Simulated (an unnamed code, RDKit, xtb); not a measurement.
# C4H10GeS: ranking a sample of isomers, part 2 of 2

Which of a sample of isomers of C4H10GeS is the most stable in the gas at 298.15 K, and what are its properties? The sample is small against all isomers, and the most stable one of this formula need not be in it.

xtb, the unnamed code and PySCF; isolated molecules. The steps go on from the part before.

## Step 9: The final energy

Each finalist gets a single point at CCSD(T)/def2-SVP + MP2/def2-TZVPP - MP2/def2-SVP.

c651a, CCSD(T)/def2-SVP:

input.yaml reads:

```yaml
crystal:
  periodic: [false, false, false]
  atoms:
    - {symbol: C, position_ang: [0.074781, 0.913751, -3.521812]}
    - {symbol: C, position_ang: [-1.362208, 0.711545, -0.654953]}
    - {symbol: C, position_ang: [1.859350, -0.156398, -0.902736]}
    - {symbol: C, position_ang: [2.667507, 1.051604, -0.372356]}
    - {symbol: Ge, position_ang: [0.339994, 0.901249, -1.589209]}
    - {symbol: S, position_ang: [1.654567, 2.563093, -0.811575]}
    - {symbol: H, position_ang: [-0.392229, -0.028468, -3.851537]}
    - {symbol: H, position_ang: [-0.586005, 1.745293, -3.811946]}
    - {symbol: H, position_ang: [1.037707, 1.036485, -4.038052]}
    - {symbol: H, position_ang: [-1.855310, -0.231359, -0.941884]}
    - {symbol: H, position_ang: [-2.034505, 1.544341, -0.913282]}
    - {symbol: H, position_ang: [-1.203164, 0.716264, 0.432943]}
    - {symbol: H, position_ang: [1.589166, -0.872470, -0.110702]}
    - {symbol: H, position_ang: [2.393480, -0.711236, -1.690134]}
    - {symbol: H, position_ang: [2.808850, 1.022163, 0.719240]}
    - {symbol: H, position_ang: [3.662053, 1.139884, -0.836748]}
basis:
  gaussian:
    orbitals: def2-SVP
correlation:
  method: ccsd_t
  frozen_orbitals: {C: 1, H: 0, S: 5, Ge: 9}
```

Started as:

```bash
dft run input.yaml --threads 4 --pin off --max-ram 7830MiB --events-out events.jsonl --progress --plain --runs-dir runs
```

Log (excerpt; [...] marks lines left out):

```text
Warning: RAYON_NUM_THREADS=4 ignored (pool sized by the plan → 4); use --threads N
Functional definition: HF
  name "HF"
[...]
1584 factors; integrals over basis functions are off by at most 1.3e-3 eV
[...]
mean field -71558.01531015 eV, -2629.7085588831 hartree, gradient 2.1e-6 eV, S^2 0.000000; 0 other end points of the search recorded, 0 dependent functions left out
18 core orbitals not correlated: weight in the atoms' cores, before any rotation towards them, 1.000 or more for the frozen orbitals, at most 0.000 for the correlated occupied ones
reference -71558.01531015 eV, -2629.7085588831 hartree; 23, 23 occupied and 115, 115 virtual orbitals, 1584 factors
second order -25.28319265 eV of doubles, -0.00000000 eV of singles
cycle   1  -26.15204713 eV  change   -8.7e-1 eV  update   1.1e-1
[...]
cycle   8  -26.98673925 eV  change    4.0e-6 eV  update   4.2e-5
perturbative correction -0.88318571 eV, -0.0324564762 hartree
Total energy: -71585.88523511 eV, -2630.7327597344 hartree
```

Run time: 39 s. Hardware: 4 threads of Arm Neoverse V1, shared host; peak memory 1.5 GiB.

## Step 10: c651a at MP2/def2-TZVPP

Changes to input.yaml since step 9:

```diff
@@ -21,5 +21,5 @@
   gaussian:
-    orbitals: def2-SVP
+    orbitals: def2-TZVPP
 correlation:
-  method: ccsd_t
+  method: mp2
   frozen_orbitals: {C: 1, H: 0, S: 5, Ge: 9}
```

Started as:

```bash
dft run input.yaml --threads 4 --pin off --max-ram 7830MiB --events-out events.jsonl --progress --plain --runs-dir runs
```

Log:

```text
Warning: RAYON_NUM_THREADS=4 ignored (pool sized by the plan → 4); use --threads N
Functional definition: HF
  name "HF"
  exchange = exact_x
  correlation = 0
2071 factors; integrals over basis functions are off by at most 1.1e-3 eV
mean field evaluation 1: about -71569.1815 eV, gradient 4.0e1 eV
mean field evaluation 2: about -71569.4466 eV, gradient 4.0e1 eV
mean field evaluation 4: about -71573.6647 eV, gradient 4.9e0 eV
mean field evaluation 8: about -71573.7358 eV, gradient 2.6e-1 eV
mean field evaluation 16: about -71573.7372 eV, gradient 1.0e-6 eV
mean field -71573.73716620 eV, -2630.2863264363 hartree, gradient 1.0e-6 eV, S^2 0.000000; 0 other end points of the search recorded, 0 dependent functions left out
18 core orbitals not correlated: weight in the atoms' cores, before any rotation towards them, 1.000 or more for the frozen orbitals, at most 0.000 for the correlated occupied ones
reference -71573.73716620 eV, -2630.2863264363 hartree; 23, 23 occupied and 313, 313 virtual orbitals, 2071 factors
second order -30.79264654 eV of doubles, -0.00000000 eV of singles
Total energy: -71604.52981274 eV, -2631.4179353245 hartree
```

Wall time 11 s (4 threads of Arm Neoverse V1, shared host); peak memory 1.3 GiB.

## Step 11: c675c at CCSD(T)/def2-SVP

input.yaml reads:

```yaml
basis:
  gaussian: {orbitals: def2-SVP}
crystal:
  periodic: [false, false, false]
  atoms:
    - {symbol: C, position_ang: [-0.472762, 3.310102, -0.713613]}
    - {symbol: C, position_ang: [0.509705, 2.409266, -0.518040]}
    - {symbol: C, position_ang: [1.348717, 2.401421, 0.729404]}
    - {symbol: C, position_ang: [0.796982, 1.327195, -1.514813]}
    - {symbol: Ge, position_ang: [-0.122415, -0.361284, -1.046844]}
    - {symbol: S, position_ang: [-2.311684, 0.047609, -0.974755]}
    - {symbol: H, position_ang: [-0.694008, 4.078654, 0.033462]}
    - {symbol: H, position_ang: [-1.068849, 3.311720, -1.631831]}
    - {symbol: H, position_ang: [2.412396, 2.563131, 0.481649]}
    - {symbol: H, position_ang: [1.036713, 3.181550, 1.437989]}
    - {symbol: H, position_ang: [1.295113, 1.425331, 1.242448]}
    - {symbol: H, position_ang: [0.444847, 1.595359, -2.523005]}
    - {symbol: H, position_ang: [1.876530, 1.102536, -1.572318]}
    - {symbol: H, position_ang: [0.078230, -1.423973, -2.137388]}
    - {symbol: H, position_ang: [0.387587, -0.899111, 0.304410]}
    - {symbol: H, position_ang: [-2.118847, 1.223814, -0.325788]}
correlation: {method: ccsd_t, frozen_orbitals: {C: 1, H: 0, S: 5, Ge: 9}}
```

Started as:

```bash
dft run input.yaml --threads 4 --pin off --max-ram 7830MiB --events-out events.jsonl --progress --plain --runs-dir runs
```

Log (excerpt; [...] marks lines left out):

```text
Warning: RAYON_NUM_THREADS=4 ignored (pool sized by the plan → 4); use --threads N
Functional definition: HF
  name "HF"
[...]
1580 factors; integrals over basis functions are off by at most 1.4e-3 eV
[...]
mean field -71557.68874337 eV, -2629.6965577752 hartree, gradient 2.3e-6 eV, S^2 0.000000; 0 other end points of the search recorded, 0 dependent functions left out
18 core orbitals not correlated: weight in the atoms' cores, before any rotation towards them, 1.000 or more for the frozen orbitals, at most 0.000 for the correlated occupied ones
reference -71557.68874337 eV, -2629.6965577752 hartree; 23, 23 occupied and 115, 115 virtual orbitals, 1580 factors
second order -25.15279491 eV of doubles, -0.00000000 eV of singles
cycle   1  -26.07071882 eV  change   -9.2e-1 eV  update   1.1e-1
[...]
cycle   8  -26.96708078 eV  change   -4.1e-5 eV  update   5.1e-5
perturbative correction -0.90292913 eV, -0.0331820335 hartree
Total energy: -71585.55875327 eV, -2630.7207617483 hartree
```

It took 39 s on 4 threads of Arm Neoverse V1, shared host; peak memory 1.5 GiB.

## Step 12: The ranking

Energies in kcal/mol from c651a; G adds the thermal terms to the CCSD(T)/def2-SVP + MP2/def2-TZVPP - MP2/def2-SVP energy. The columns left of the relaxed level are at the tight-binding geometries.

| label | SMILES | spin | GFN2-xTB | HF/STO-3G | r2SCAN-D4/def2-SVP | r2SCAN-D4/def2-SVP, relaxed | HF/def2-SVP | MP2/def2-SVP | CCSD(T)/def2-SVP + MP2/def2-TZVPP - MP2/def2-SVP | G | share at equilibrium | T1 |
| --- | --- | --- | --- | --- | --- | --- | --- | --- | --- | --- | --- | --- |
| c651a | [CH3][Ge]1([CH3])[CH2]C[S]1 | singlet | 0.0 | 0.0 | 0.0 | 0.0 | 0.0 | 0.0 | 0.0 | 0.0 | 100.0 % | 0.009 |
| c675c | C=C(C)[CH2][GeH2][SH] | singlet | -2.4 | 40.5 | 11.7 | 11.7 | 7.5 | 10.5 | 14.3 | 10.5 | < 0.1 % | 0.010 |
| c402a | C[C]1(C)C[S][GeH2]1 | singlet | -7.6 | 16.9 | 12.4 | 13.2 | 14.0 | 10.7 | 16.2 | 17.4 | < 0.1 % | 0.010 |

Lowest found: c651a, `[CH3][Ge]1([CH3])[CH2]C[S]1`, a singlet. Bond lengths: C3–C4 1.547 Å, C1–Ge5 1.951 Å, C2–Ge5 1.951 Å, C3–Ge5 1.974 Å, C4–S6 1.872 Å, Ge5–S6 2.257 Å, C1–H7 1.102 Å, C1–H8 1.101 Å, C1–H9 1.099 Å, C2–H10 1.102 Å, C2–H11 1.101 Å, C2–H12 1.099 Å, C3–H13 1.101 Å, C3–H14 1.101 Å, C4–H15 1.101 Å, C4–H16 1.101 Å. Some angles: C3–C4–S6 105.5°, C4–C3–Ge5 95.9°, C1–Ge5–C2 110.9°, C1–Ge5–C3 116.9°, C1–Ge5–S6 114.6°, C2–Ge5–C3 116.9°, C2–Ge5–S6 114.5°, C3–Ge5–S6 80.0°, C4–S6–Ge5 78.5°, C3–C4–H15 112.7°.

```xyz
16

C     0.0748    0.9138   -3.5218
C    -1.3622    0.7115   -0.6550
C     1.8594   -0.1564   -0.9027
C     2.6675    1.0516   -0.3724
Ge    0.3400    0.9012   -1.5892
S     1.6546    2.5631   -0.8116
H    -0.3922   -0.0285   -3.8515
H    -0.5860    1.7453   -3.8119
H     1.0377    1.0365   -4.0381
H    -1.8553   -0.2314   -0.9419
H    -2.0345    1.5443   -0.9133
H    -1.2032    0.7163    0.4329
H     1.5892   -0.8725   -0.1107
H     2.3935   -0.7112   -1.6901
H     2.8089    1.0222    0.7192
H     3.6621    1.1399   -0.8367
```

## Step 13: Results

What follows sums up all 2 parts.

| quantity | value |
| --- | --- |
| lowest structure found | [CH3][Ge]1([CH3])[CH2]C[S]1, singlet |
| next finalist | C=C(C)[CH2][GeH2][SH], singlet, 10.4 kcal/mol higher in G |
| share at equilibrium, among the finalists | 100.0 % |
| funnel | 35 starts, 34 minima at GFN2-xTB, 19 screening runs, 6 relaxed, 3 ranked |

In words: The lowest structure found is `[CH3][Ge]1([CH3])[CH2]C[S]1`. The margin of 10.4 kcal/mol over the next finalist is beyond the usual error of the last level; it says nothing of structures that weren't ranked. HF/STO-3G, r2SCAN-D4/def2-SVP, r2SCAN-D4/def2-SVP, relaxed, HF/def2-SVP and MP2/def2-SVP already put its bonding pattern lowest among the structures in one piece; GFN2-xTB favours the singlet C[C]1(C)C[S][GeH2]1. 12 minima inside the window were never screened. The search is not exhaustive (a finite list of starts, one conformer a finalist), so a lower isomer can't be ruled out. Only 13 drawn patterns were tried, so whole families of isomers are missing, and the result ranks this sample alone. The lowest isomer need not be the one that is made and kept in a bottle, which depends on barriers.
